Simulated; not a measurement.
# TeAs: the cost of one run

Program: an electronic-structure code. Level of theory: DFT PBE, scalar-relativistic, plane waves, PAW. These are calculated values, not measurements.

## 1. The system as given

The structure is cubic, space group Pm-3m (No. 221). The conventional cell has a = 3.649 Å, b = 3.649 Å, c = 3.649 Å, α = 90.00°, β = 90.00°, γ = 90.00°. Around Te (site symmetry m-3m) lie 8 As at 3.16 Å. As (site symmetry m-3m) is surrounded by 8 Te at 3.16 Å.

Structure file:

```xyz
2
Lattice="3.6492 0.0000 0.0000 0.0000 3.6492 0.0000 0.0000 0.0000 3.6492" Properties=species:S:1:pos:R:3 pbc="T T T"
Te    1.8246    1.8246    1.8246
As    0.0000    0.0000    0.0000
```

Recipe of the guess: species swapped into a database cell of CdAg (Pm-3m, No. 221), with Te on the Cd sites and As on the Ag sites. Lengths come from tabulated atomic sizes and are only a guess.

## 2. A first look at the guess

input.yaml reads:

```yaml
crystal:
  lattice:
    - [3.64923047, 0.0, 0.0]
    - [0.0, 3.64923047, 0.0]
    - [0.0, 0.0, 3.64923047]
  atoms:
    - { symbol: Te, position: [0.5, 0.5, 0.5] }
    - { symbol: As, position: [0.0, 0.0, 0.0] }
basis:
  ecutwfc: 420
kpoints:
  mp_grid: { grid: [6, 6, 6] }
hamiltonian:
  xc: pbe
scf:
  occupations: { method: gaussian, width: 0.1 }
  lower_state_search: "off"
output:
  forces: true
  stress: true
  eigenvalues: true
```

The run is started by

```
$ dft run input.yaml --threads 1 --pin off --max-ram 2560MiB --backend cpu --events-out ev --progress --plain --runs-dir out
```

What time and memory should one allow on 1 thread of Arm Neoverse V2, shared host?

About 1.3 s, with a peak of 0.29 GiB.
